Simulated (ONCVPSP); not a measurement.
# Pseudopotential generation for oxygen: ONCV, PBEsol

Do these settings give a usable potential? It is generated, then checked for transferability, scattering, ghosts and hardness.

Program: ONCVPSP 4.0.1.1 (patched build). Reference atom: PBEsol, scalar-relativistic, spherical and spin-unpolarised. All values are calculated.

**1. The design**

The settings as typed:

* element: oxygen (O, Z = 8)
* type: optimised norm-conserving Vanderbilt (ONCV)
* frozen core: [He]
* valence charge: 6
* reference configuration: 2s1.5 2p4.5
* partial waves: 2s: rc 0.85 bohr, ncon 5, nbas 9, qcut 6.3 1/bohr, 2 projectors, debl 2 Ha; 2p: rc 1.35 bohr, ncon 3, nbas 6, qcut 12.6 1/bohr, 1 projector; d scattering state at 0.09 Ha: rc 1.50 bohr, ncon 3, nbas 8, qcut 5.8 1/bohr, 2 projectors, debl 2.3 Ha
* local potential: polynomial inside 0.70 bohr (lpopt 5, dvloc0 2 Ha)
* core correction: Teter function, fcfact 5.75, rcfact 1.5

The nodes and maxima of the atom's own shells, from an earlier all-electron run, set the scale for the radii.

All-electron outer shells of the reference configuration (PBEsol, scalar-relativistic, ld1.x):

```csv
shell,level (eV),outermost node (bohr),outermost maximum (bohr)
1s,-513.12,–,0.13
2s,-24.05,0.28,0.87
2p,-9.19,–,0.82
```

**2. The generation run**

O.dat reads:

```
# ATOM AND REFERENCE CONFIGURATION
# atsym  z   nc   nv     iexc    psfile
  O 8.00    1    2  -116133      upf
#
#   n    l    f
    1    0    2.00
    2    0    1.50
    2    1    4.50
#
# PSEUDOPOTENTIAL AND OPTIMIZATION
# lmax
    2
#
#   l,   rc,      ep,       ncon, nbas, qcut
    0    0.85    0.00    5    9    6.30
    1    1.35    0.00    3    6   12.60
    2    1.50    0.09    3    8    5.80
#
# LOCAL POTENTIAL
# lloc, lpopt,  rc(5),   dvloc0
    4    5    0.70    2.00
#
# VANDERBILT-KLEINMAN-BYLANDER PROJECTORs
# l, nproj, debl
    0    2    2.00
    1    1    1.00
    2    2    2.30
#
# MODEL CORE CHARGE
# icmod, fcfact, rcfact
    3    5.75    1.50
#
# LOG DERIVATIVE ANALYSIS
# epsh1, epsh2, depsh
   -2.00    5.00    0.02
#
# OUTPUT GRID
# rlmax, drl
    6.00    0.01
#
# TEST CONFIGURATIONS
# ncnf
    4
# nvcnf
#   n    l    f
    2
    2    0    2.00
    2    1    4.00
#
    2
    2    0    2.00
    2    1    3.00
#
    2
    2    0    2.00
    2    1    2.00
#
    2
    2    0    1.00
    2    1    4.00
#
```

On the command line:

```sh
oncvpsp.x < O.dat > O.out
```

The output, O.out (without the consistency checks and plot data):

```text
ONCVPSP  (Optimized Norm-Conservinng Vanderbilt PSeudopotential)
scalar-relativistic version 4.0.1.1, modified

#   n    l    f        energy (Ha)
    1    0    2.00    -1.8856949E+01
    2    0    1.50    -8.8363286E-01
    2    1    4.50    -3.3773964E-01

Reference configufation results
  iterations    20
  all-electron total energy (Ha)   -7.44760851D+01

Begin loop to  construct optimized pseudo wave functions
and semi-local pseudopoentials for all angular momenta

   Wellstate for l =  0  n =  3
     eigenvalue =   1.1164
     asymptotic potential =   1.6164
     half-point radius =  2.3652

Calculating optimized projector #   1

 for l=   0

    Fraction of norm inside rc  0.320810
    Optimizing pswf for qcut=   6.28 a_B^-1,  ecut=  19.74 Ha
    Residual kinetic energy error=  2.27D-02 Ha

    Energy error per electron        Cutoff
         Ha          eV             Ha
         0.01000     0.27211       26.85
         0.00100     0.02721      232.29
         0.00010     0.00272      299.76
         0.00001     0.00027      335.59

Calculating optimized projector #   2

 for l=   0

    Fraction of norm inside rc  0.096489
    Optimizing pswf for qcut=   6.28 a_B^-1,  ecut=  19.74 Ha
    Residual kinetic energy error=  1.17D-02 Ha

    Energy error per electron        Cutoff
         Ha          eV             Ha
         0.01000     0.27211       20.80
         0.00100     0.02721       71.55
         0.00010     0.00272      350.68
         0.00001     0.00027      415.55

Calculating optimized projector #   1

 for l=   1

    Fraction of norm inside rc  0.639829
    Optimizing pswf for qcut=  12.61 a_B^-1,  ecut=  79.45 Ha
    Residual kinetic energy error=  1.26D-08 Ha

    Energy error per electron        Cutoff
         Ha          eV             Ha
         0.01000     0.27211       29.16
         0.00100     0.02721       38.93
         0.00010     0.00272       46.80
         0.00001     0.00027       53.22

   Wellstate for l =  2  n =  3
     eigenvalue =   0.0900
     asymptotic potential =   0.5900
     half-point radius = 22.6373

   Wellstate for l =  2  n =  4
     eigenvalue =   2.3900
     asymptotic potential =   2.8900
     half-point radius =  3.0716

Calculating optimized projector #   1

 for l=   2

    Fraction of norm inside rc  0.000158
    Optimizing pswf for qcut=   5.81 a_B^-1,  ecut=  16.89 Ha
    Residual kinetic energy error=  6.75D-08 Ha

    Energy error per electron        Cutoff
         Ha          eV             Ha
         0.01000     0.27211        0.17
         0.00100     0.02721        0.43
         0.00010     0.00272        1.64
         0.00001     0.00027        5.55

Calculating optimized projector #   2

 for l=   2

    Fraction of norm inside rc  0.222002
    Optimizing pswf for qcut=   5.81 a_B^-1,  ecut=  16.89 Ha
    Residual kinetic energy error=  1.26D-03 Ha

    Energy error per electron        Cutoff
         Ha          eV             Ha
         0.01000     0.27211       11.75
         0.00100     0.02721       17.32
         0.00010     0.00272       32.42
         0.00001     0.00027       85.27

Construct Vanderbilt / Kleinmman-Bylander projectors

B matrix Hermiticity error, ll=   0
   1   2    1.2700E-04

  Orthonormal projector coefficients  1.1824E+02  8.3103E+00

B matrix Hermiticity error, ll=   2
   1   2    1.5436E-06

  Orthonormal projector coefficients -5.6448E+00 -2.8355E+00

Model core correction analysis
  based on d2Exc/dn_idn_j

d2excae - all-electron derivatives

   -5.328906D-02   -4.603087D-02
   -4.603292D-02   -4.448123D-02

d2excps - pseudofunction derivatives with no core correction

   -5.267320D-02   -4.799482D-02
   -4.799623D-02   -4.619823D-02

rms 2nd derivative error    1.661252E-03

rmatch, rhocmatch    0.3805   11.1610

Teter function model core charge with specified parameters

d2excps - pseudofunction derivatives with core correction

   -5.150979D-02   -4.666761D-02
   -4.666918D-02   -4.444484D-02

rms 2nd derivative error    9.971706E-04

Pseudoatom total energy  -15.462894

Diagnostic tests using Vanderbilt-Kleinman-Bylander pseudopotentials
  1 or more projectors used as specified by nproj input data

   l    rcore       rmatch      e in        delta e   norm test  slope test

   0   0.8532584   0.8791652  -0.8836329  -0.0000183   1.0000497   1.0007811
   0   0.8532584   0.8791652   1.1163671   0.0000165   1.0001983   1.0001983

   1   1.3524621   1.3935258  -0.3377396  -0.0000044   0.9999981   1.0000088

   2   1.5062212   1.5519534   0.0900000  -0.0001277   1.0000291   1.0000291
   2   1.5062212   1.5519534   2.3900000  -0.0000074   1.0000867   1.0000867

 Testing for bound ghosts
   n   l    E NL Schr. Eq   E Basis Diag.   E Cutoff

   1   0       -0.883651       -0.825596    476.49

   2   1       -0.337744       -0.330402     53.78

 Testing for highly-localized positive-energy ghosts
       l    <radius>/rc     E Basis Diag.   E Cutoff

       0        0.687107      441.891986    476.49  WARNING - GHOST(+)

Test configuration 0

   n   l     f        eae           eps        diff
   1   0  2.0000  -18.85694876
   2   0  1.5000   -0.88363286   -0.88365111   -1.83D-05
   2   1  4.5000   -0.33773964   -0.33774407   -4.44D-06

    Total energies and differences
      AE_ref= -7.44760851D+01  AE_tst= -7.44760851D+01  dif=  0.00D+00
      PS_ref= -1.54628941D+01  PS_tst= -1.54628941D+01  dif= -4.97D-14
      PSP excitation error=  4.97D-14

Test configuration 1

   n   l     f        eae           eps        diff
   1   0  2.0000  -18.84405558
   2   0  2.0000   -0.87494968   -0.87508811   -1.38D-04
   2   1  4.0000   -0.32979645   -0.32950259    2.94D-04

    Total energies and differences
      AE_ref= -7.44760851D+01  AE_tst= -7.47488464D+01  dif= -2.73D-01
      PS_ref= -1.54628941D+01  PS_tst= -1.57357686D+01  dif= -2.73D-01
      PSP excitation error=  1.13D-04

Test configuration 2

   n   l     f        eae           eps        diff
   1   0  2.0000  -19.53636641
   2   0  2.0000   -1.45099116   -1.45123376   -2.43D-04
   2   1  3.0000   -0.89529505   -0.89379886    1.50D-03

    Total energies and differences
      AE_ref= -7.44760851D+01  AE_tst= -7.41476423D+01  dif=  3.28D-01
      PS_ref= -1.54628941D+01  PS_tst= -1.51352753D+01  dif=  3.28D-01
      PSP excitation error=  8.24D-04

Test configuration 3

   n   l     f        eae           eps        diff
   1   0  2.0000  -20.42356599
   2   0  2.0000   -2.13629191   -2.13533892    9.53D-04
   2   1  2.0000   -1.58428943   -1.57822290    6.07D-03

    Total energies and differences
      AE_ref= -7.44760851D+01  AE_tst= -7.29173588D+01  dif=  1.56D+00
      PS_ref= -1.54628941D+01  PS_tst= -1.39083070D+01  dif=  1.55D+00
      PSP excitation error=  4.14D-03

Test configuration 4

   n   l     f        eae           eps        diff
   1   0  2.0000  -19.53919023
   2   0  1.0000   -1.45640002   -1.45726488   -8.65D-04
   2   1  4.0000   -0.89951981   -0.89987808   -3.58D-04

    Total energies and differences
      AE_ref= -7.44760851D+01  AE_tst= -7.35913517D+01  dif=  8.85D-01
      PS_ref= -1.54628941D+01  PS_tst= -1.45778632D+01  dif=  8.85D-01
      PSP excitation error= -2.97D-04
```

Run time: 5.1 s. Hardware: 1 thread of Intel Xeon Platinum 8259CL at 2.50GHz, shared host.

Partial waves on a coarse radial grid (AE all-electron, PS pseudo):

| r (bohr) | 2s AE | 2s PS |
| --- | --- | --- |
| 0.075 | -0.3993 | 0.0845 |
| 0.150 | -0.3703 | 0.1649 |
| 0.225 | -0.1696 | 0.2541 |
| 0.300 | 0.0787 | 0.3557 |
| 0.375 | 0.3169 | 0.4564 |
| 0.450 | 0.5208 | 0.5582 |
| 0.525 | 0.6825 | 0.6741 |
| 0.600 | 0.8024 | 0.7915 |
| 0.675 | 0.8843 | 0.8813 |
| 0.750 | 0.9340 | 0.9338 |
| 0.825 | 0.9575 | 0.9574 |
| 0.900 | 0.9601 | 0.9601 |
| 0.975 | 0.9468 | 0.9468 |
| 1.050 | 0.9216 | 0.9216 |
| 1.125 | 0.8879 | 0.8879 |
| 1.200 | 0.8484 | 0.8483 |
| 1.275 | 0.8051 | 0.8051 |
| 1.350 | 0.7598 | 0.7598 |
| 1.425 | 0.7137 | 0.7136 |
| 1.500 | 0.6677 | 0.6677 |
| 1.575 | 0.6226 | 0.6225 |
| 1.650 | 0.5788 | 0.5788 |
| 1.725 | 0.5368 | 0.5367 |
| 1.800 | 0.4967 | 0.4967 |
| 1.875 | 0.4587 | 0.4587 |
| 1.950 | 0.4229 | 0.4229 |

Densities times 4π (e/bohr³); a dash where the program caps the true core:

| r (bohr) | pseudo valence | true core | model core |
| --- | --- | --- | --- |
| 0.075 | 2.588 | – | 60.75 |
| 0.225 | 6.785 | – | 38.96 |
| 0.375 | 10.94 | 12.13 | 15.37 |
| 0.525 | 11.7 | 1.383 | 3.331 |
| 0.675 | 9.873 | 0.1641 | 0.2898 |
| 0.825 | 7.052 | 0.02009 | 0.001478 |
| 0.975 | 4.739 | 0.002515 | 0.001238 |
| 1.125 | 3.15 | 0.0003222 | 8.349e-06 |
| 1.275 | 2.094 | 4.219e-05 | 5.603e-05 |
| 1.425 | 1.391 | 5.587e-06 | 8.033e-08 |
| 1.575 | 0.9263 | 7.538e-07 | 5.592e-06 |
| 1.725 | 0.6189 | 1e-07 | 0 |
| 1.875 | 0.4157 | 0 | 0 |

**3. Transferability, from the output's test configurations**

Excitation and ionisation energies from 2s1.5 2p4.5, with the error of the potential.

```csv
valence configuration,charge,ΔE all-electron (eV),error AE − PS (meV)
2s2 2p4,0,-7.422,+3.1
2s2 2p3,+1,8.937,+22
2s2 2p2,+2,42.415,+113
2s1 2p4,+1,24.075,-8.1
```

**4. Does it scatter like the atom?**

Taken from the files of the generation run. The phase is arctan(r·R′/R) of the radial function R, unwrapped, with energies in Ha. A pole is an energy at which the radial function vanishes at the test radius. The pseudo phase is shifted by a multiple of π to meet the all-electron one at the reference energy. Levels narrower than the energy grid can be missing from the poles. The last column is the largest difference on the grid between −0.5 and +0.5 Ha.

```tsv
channel	radius (bohr)	reference (Ha)	poles AE	poles PS	window around the reference with phases within 0.05 rad (Ha)	largest difference near zero (rad)
s	0.86	-0.88	none	none	the whole range	0.000
p	1.37	-0.34	0.77	0.79	below 2.5	0.002
d	1.52	0.09	4.66	4.62	the whole range	0.000
```

Phases (rad) along the scan:

| E (Ha) | p AE | p PS | d AE | d PS |
| --- | --- | --- | --- | --- |
| -1.98 | 0.830 | 0.833 | 1.200 | 1.200 |
| -1.62 | 0.623 | 0.626 | 1.168 | 1.168 |
| -1.26 | 0.258 | 0.262 | 1.127 | 1.127 |
| -0.90 | -0.309 | -0.306 | 1.075 | 1.075 |
| -0.54 | -0.846 | -0.846 | 1.005 | 1.005 |
| -0.18 | -1.179 | -1.179 | 0.907 | 0.907 |
| 0.18 | -1.376 | -1.375 | 0.764 | 0.764 |
| 0.54 | -1.506 | -1.503 | 0.545 | 0.545 |
| 0.90 | -1.604 | -1.599 | 0.210 | 0.209 |
| 1.26 | -1.688 | -1.680 | -0.228 | -0.228 |
| 1.62 | -1.770 | -1.758 | -0.641 | -0.641 |
| 1.98 | -1.860 | -1.840 | -0.935 | -0.935 |
| 2.34 | -1.972 | -1.936 | -1.127 | -1.127 |
| 2.70 | -2.126 | -2.062 | -1.255 | -1.255 |
| 3.06 | -2.362 | -2.243 | -1.345 | -1.346 |
| 3.42 | -2.743 | -2.522 | -1.414 | -1.414 |
| 3.78 | -3.263 | -2.940 | -1.468 | -1.469 |
| 4.14 | -3.728 | -3.425 | -1.514 | -1.515 |
| 4.50 | -4.027 | -3.811 | -1.554 | -1.557 |
| 4.86 | -4.209 | -4.059 | -1.592 | -1.597 |

**5. Plane-wave cutoff and ghosts**

From the same output: the cutoffs (Ha) at which the residual kinetic energy of the hardest occupied pseudo-wave falls to 1 and 0.1 mHa per electron are 232 Ha and 300 Ha.

The program's own ghost test: no bound ghost flagged; GHOST(+) flagged for s at 12024.5 eV.

Cutoff (Ha) at which the first wave of each channel reaches a given error (Ha per electron):

| error | s | p | d |
| --- | --- | --- | --- |
| 1.0e-02 | 26.8 | 29.2 | 0.2 |
| 3.2e-03 | 82.0 | 34.2 | 0.3 |
| 1.0e-03 | 232.3 | 38.9 | 0.4 |
| 3.2e-04 | 273.6 | 43.0 | 0.8 |
| 1.0e-04 | 299.8 | 46.8 | 1.6 |
| 3.2e-05 | 319.2 | 50.3 | 3.2 |
| 1.0e-05 | 335.6 | 53.2 | 5.6 |

**6. What came out**

```
                                                quantity                                                         value
  cutoffs for 1 and 0.1 mHa per electron, occupied waves                                             232 Ha and 300 Ha
                                            bound ghosts                                                    none found
                                          GHOST(+) flags  none at low energy (1 near or above the test basis's cutoff)
                            largest test error (AE − PS)                                         +113 meV, for 2s2 2p2
largest phase difference near zero energy, channels read                                                     0.002 rad
 rms error of d²Exc/dn², without and with the model core                                             1.66 and 1.00 mHa
```

The worst unpolarised test, 2s2 2p2, is off by 113 meV on 42.4 eV; by total energies transferability rates as fair for so large an energy. By its cutoff, 232 Ha for the looser tolerance, it is very hard. At the looser tolerance the 2s wave is the slowest; 2p needs 39 Ha. The program's ghost test flags no bound state. Near zero energy the phases of the channels with partial waves agree within 0.002 rad. These are tests on the free atom; a crystal test is still owed.
